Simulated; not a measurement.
# NiS2 (Vaesite): the cost of one run

Program: an electronic-structure code. Level of theory: DFT PBE+U (U_eff = 6.2 eV on Ni 3d), scalar-relativistic, plane waves, PAW. These are calculated values, not measurements.

### Step 1. Starting point

The structure is cubic, space group Pa-3 (No. 205). The conventional cell has a = 5.687 Å, b = 5.687 Å, c = 5.687 Å, α = 90.00°, β = 90.00°, γ = 90.00°. Around Ni (site symmetry -3) lie 6 S at 2.40 Å. S (site symmetry 3) is surrounded by 1 S at 2.06 Å and 3 Ni at 2.40 Å.

As a file:

```cif
data_structure
_symmetry_space_group_name_H-M 'Pa-3'
_symmetry_Int_Tables_number 205
_cell_length_a 5.6873
_cell_length_b 5.6873
_cell_length_c 5.6873
_cell_angle_alpha 90.000
_cell_angle_beta 90.000
_cell_angle_gamma 90.000
_cell_volume 183.96
loop_
_atom_site_label
_atom_site_type_symbol
_atom_site_symmetry_multiplicity
_atom_site_Wyckoff_symbol
_atom_site_fract_x
_atom_site_fract_y
_atom_site_fract_z
_atom_site_occupancy
Ni1 Ni 4 a 0.00000 0.00000 0.00000 1
S1 S 8 c 0.39550 0.39550 0.39550 1
```

The moments start at Ni 4.00 μB.

### Step 2. First run, at the start cell

input.yaml

```yaml
crystal:
  lattice:
    - [5.6873, 0.0, 0.0]
    - [0.0, 5.6873, 0.0]
    - [0.0, 0.0, 5.6873]
  atoms:
    - { symbol: Ni, position: [0.0, 0.0, 0.0], spin: 4.0 }
    - { symbol: Ni, position: [0.5, 0.0, 0.5], spin: 4.0 }
    - { symbol: Ni, position: [0.5, 0.5, 0.0], spin: 4.0 }
    - { symbol: Ni, position: [0.0, 0.5, 0.5], spin: 4.0 }
    - { symbol: S, position: [0.3955, 0.3955, 0.3955] }
    - { symbol: S, position: [0.1045, 0.6045, 0.8955] }
    - { symbol: S, position: [0.8955, 0.1045, 0.6045] }
    - { symbol: S, position: [0.6045, 0.8955, 0.1045] }
    - { symbol: S, position: [0.6045, 0.6045, 0.6045] }
    - { symbol: S, position: [0.8955, 0.3955, 0.1045] }
    - { symbol: S, position: [0.1045, 0.8955, 0.3955] }
    - { symbol: S, position: [0.3955, 0.1045, 0.8955] }
basis:
  ecutwfc: 420
  ecutrho_ratio: 4
kpoints:
  mp_grid: { grid: [3, 3, 3] }
hamiltonian:
  xc: pbe
  hubbard: { sites: [{ species: Ni, l: d, u_eff: 6.2 }] }
scf:
  occupations: { method: gaussian, width: 0.05 }
output:
  forces: true
  stress: true
  eigenvalues: true
  populations: true
  hubbard: { sites: [{ species: Ni, l: d }] }
magnetization:
  spin_polarized: true
```

Command:

```
dft run input.yaml --threads 8 --pin off --max-ram 22528MiB --backend cpu --events-out ev --progress --plain --runs-dir out
```

Q: Estimate wall time and peak memory on 8 threads of Arm Neoverse V1, shared host.

About 4.2 s, with a peak of 0.81 GiB.
